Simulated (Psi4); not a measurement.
**MP3/cc-pVDZ run of CH2FNOSi (SMILES O=C=N[SiH2]F)**

Aim: the vertical ionisation energy of CH2FNOSi at MP3/cc-pVDZ, from 2 runs. 

The calculation is run with Psi4 1.11.

### 1 The molecule

The species is CH2FNOSi (7 atoms), meant as a singlet with charge 0. As SMILES, `O=C=N[SiH2]F`. The shape is that of a PBE0-D4/def2-TZVP optimisation. This is one conformer, not always the lowest.

Bond lengths: O1–C2 1.162 Å, C2–N3 1.195 Å, N3–Si4 1.694 Å, Si4–F5 1.591 Å, Si4–H6 1.475 Å, Si4–H7 1.475 Å. Angles: O1–C2–N3 178.4°, C2–N3–Si4 166.0°, N3–Si4–F5 109.2°, N3–Si4–H6 109.0°, N3–Si4–H7 109.0°, F5–Si4–H6 108.2°, F5–Si4–H7 108.2°, H6–Si4–H7 113.2°.

### 2 A single-point energy at MP3/cc-pVDZ

File ch2fnosi.py:

```python
import psi4

psi4.set_memory('2200 MB')
psi4.set_num_threads(1)
psi4.set_output_file('psi4.out', False)

molecule = psi4.geometry("""
O     -0.573800    -2.908000    -0.552000
C     -0.306900    -1.816900    -0.256100
N     -0.019000    -0.706200     0.076100
Si     0.212100     0.968300     0.188900
F     -0.420200     1.671000    -1.091000
H     -0.490300     1.470300     1.384800
H      1.659300     1.253600     0.203700
symmetry c1
no_reorient
no_com
""")

psi4.set_options({
    'basis': 'cc-pVDZ',
    'puream': True,
    'e_convergence': 1e-09,
    'd_convergence': 1e-08,
    'scf_type': 'pk',
    'num_frozen_docc': 9,
    'mp_type': 'conv',
})

e_tot = psi4.energy("mp3")
print(f'total energy {e_tot:.8f} hartree = {e_tot * 27.211386:.5f} eV')
```

On the command line:

```sh
$ python ch2fnosi.py
```

psi4.out:

```text
[...]
  Running in c1 symmetry.
[...]
  Nuclear repulsion =  204.922898825379804
[...]
  Multiplicity = 1
[...]
  Nalpha       = 23
  Nbeta        = 23
[...]
    Number of basis functions: 84
[...]
   @RHF iter   1:  -556.73002327788458   -9.62406e-01   6.12054e-03 ADIIS/DIIS
[...]
   @RHF iter  12:  -556.83380828571933   -7.95808e-12   7.42673e-09 DIIS
[...]
    Orbital Energies [Eh]
    ---------------------
    Doubly Occupied:
       1A    -68.877613     2A    -26.299999     3A    -20.624332
       4A    -15.592339     5A    -11.430737     6A     -6.217618
       7A     -4.326185     8A     -4.324386     9A     -4.322968
      10A     -1.603411    11A     -1.480337    12A     -1.268176
      13A     -0.862818    14A     -0.746218    15A     -0.721338
      16A     -0.681847    17A     -0.681445    18A     -0.658914
      19A     -0.652967    20A     -0.588933    21A     -0.524211
      22A     -0.467974    23A     -0.447376
[...]
  @RHF Final Energy:  -556.83380828571933
   => Energetics <=
    Nuclear Repulsion Energy =            204.9228988253798036
    One-Electron Energy =               -1176.7091278646416868
    Two-Electron Energy =                 414.9524207535425262
    Total Energy =                       -556.8338082857194422
[...]
 Multipole Moments:
 ------------------------------------------------------------------------------------
     Multipole            Electronic (a.u.)      Nuclear  (a.u.)        Total (a.u.)
 ------------------------------------------------------------------------------------
 L = 1.  Multiply by 2.5417464519 to convert [e a0] to [Debye]
 Dipole X            :         12.0857427          -11.7317977            0.3539450
 Dipole Y            :         15.1404937          -14.7203996            0.4200941
 Dipole Z            :         21.3666729          -20.7979478            0.5687251
 Magnitude           :                                                    0.7906987
[...]
	SCS-MP2 Total Energy (a.u.)        :  -557.54670923955155
	SOS-MP2 Total Energy (a.u.)        :  -557.53541205662759
[...]
	SOS-PI-MP2 Total Energy (a.u.)     :  -557.58938157746672
[...]
	MP2 Total Energy (a.u.)            :  -557.56930360539900
[...]
	SCS-MP3 Total Energy (a.u.)        :  -557.54704291597068
[...]
	MP3 Total Energy (a.u.)            :  -557.57063831107575
[...]
```

Standard output:

```text
total energy -557.57063831 hartree = -15172.26986 eV
```

Wall time 9.6 s (1 thread of Intel Xeon 6975P-C (Granite Rapids), shared host); peak memory 0.47 GiB.

### 3 The doublet cation, same level

File input.inp:

```
memory 2200 mb

molecule mol {
  1 2
  O     -0.573800    -2.908000    -0.552000
  C     -0.306900    -1.816900    -0.256100
  N     -0.019000    -0.706200     0.076100
  Si     0.212100     0.968300     0.188900
  F     -0.420200     1.671000    -1.091000
  H     -0.490300     1.470300     1.384800
  H      1.659300     1.253600     0.203700
  units angstrom
  symmetry c1
  no_reorient
  no_com
}

set reference uhf
set puream true
set e_convergence 1e-09
set d_convergence 1e-08
set scf_type pk
set num_frozen_docc 9
set maxiter 100
set mp_type conv

e, wfn = energy('mp3/cc-pVDZ', return_wfn=True)
```

On the command line:

```sh
$ psi4 -n 1 input.inp input.out
```

input.out:

```text
[...]
  Running in c1 symmetry.
[...]
  Nuclear repulsion =  204.922898825379804
[...]
  Multiplicity = 2
[...]
  Nalpha       = 23
  Nbeta        = 22
[...]
    Number of basis functions: 84
[...]
   @UHF iter   1:  -556.27721872067207   -5.09602e-01   6.02787e-03 DIIS/ADIIS
[...]
   @UHF iter  27:  -556.45325550916448   -1.48930e-11   7.98649e-09 DIIS
[...]
   @S^2 Observed:                9.109150296E-01
[...]
    Orbital Energies [Eh]
    ---------------------
    Alpha Occupied:
       1A    -69.079111     2A    -26.479064     3A    -21.003722
       4A    -15.955864     5A    -11.711003     6A     -6.422575
       7A     -4.530942     8A     -4.528884     9A     -4.526751
      10A     -1.841205    11A     -1.779824    12A     -1.624408
      13A     -1.159232    14A     -1.072631    15A     -1.026107
      16A     -0.984777    17A     -0.927596    18A     -0.893370
      19A     -0.862455    20A     -0.847570    21A     -0.809108
      22A     -0.784969    23A     -0.690980
    Alpha Virtual:
      24A     -0.091458    25A     -0.084051    26A     -0.036345
[...]
  @UHF Final Energy:  -556.45325550916448
   => Energetics <=
    Nuclear Repulsion Energy =            204.9228988253798036
    One-Electron Energy =               -1165.0333033730425996
    Two-Electron Energy =                 403.6571490384983463
    Total Energy =                       -556.4532555091644781
  UHF NO Occupations:
  HONO-2 :   21  A 1.9973530
  HONO-1 :   22  A 1.9242375
[...]
 Multipole Moments:
 ------------------------------------------------------------------------------------
     Multipole            Electronic (a.u.)      Nuclear  (a.u.)        Total (a.u.)
 ------------------------------------------------------------------------------------
 L = 1.  Multiply by 2.5417464519 to convert [e a0] to [Debye]
 Dipole X            :         11.7928357          -11.7317977            0.0610380
 Dipole Y            :         13.0107468          -14.7203996           -1.7096528
 Dipole Z            :         21.1724392          -20.7979478            0.3744914
 Magnitude           :                                                    1.7512516
[...]
	SCS-MP2 Total Energy (a.u.)        :  -557.11414402835589
	SOS-MP2 Total Energy (a.u.)        :  -557.10418609567273
[...]
	SOS-PI-MP2 Total Energy (a.u.)     :  -557.15425767925024
[...]
	MP2 Total Energy (a.u.)            :  -557.13405989372222
[...]
	SCS-MP3 Total Energy (a.u.)        :  -557.11862956693130
[...]
	MP3 Total Energy (a.u.)            :  -557.15200204802397
[...]
```

Run time: 15 s. Hardware: 1 thread of Intel Xeon 6975P-C (Granite Rapids), shared host; peak memory 0.49 GiB.

### 4 Summary of results

Level: MP3/cc-pVDZ, 9 core orbitals frozen.

| quantity | value |
| --- | --- |
| singlet CH2FNOSi: total energy | -557.57064 Eh |
| singlet CH2FNOSi: HOMO energy (Hartree–Fock orbitals) | -12.17 eV |
| singlet CH2FNOSi: LUMO energy (Hartree–Fock orbitals) | 3.72 eV |
| singlet CH2FNOSi: HOMO–LUMO gap (Hartree–Fock orbitals) | 15.89 eV |
| singlet CH2FNOSi: correlation energy (9 core orbitals frozen) | -736.8 mEh |
| doublet cation: total energy | -557.15200 Eh |
| doublet cation: HOMO energy (Hartree–Fock orbitals) (highest over α and β) | -18.75 eV |
| doublet cation: LUMO energy (Hartree–Fock orbitals) (lowest over α and β) | -8.44 eV |
| doublet cation: correlation energy (9 core orbitals frozen) | -698.7 mEh |
| doublet cation: ⟨S²⟩ of the reference determinant | 0.911 |
| vertical ionisation energy (to the doublet cation) | 11.392 eV |

In words: Removing an electron at fixed nuclei costs 11.39 eV (1099 kJ/mol). ⟨S²⟩ (doublet cation) is 0.91 where a pure doublet has 0.75: the reference is spin-contaminated.
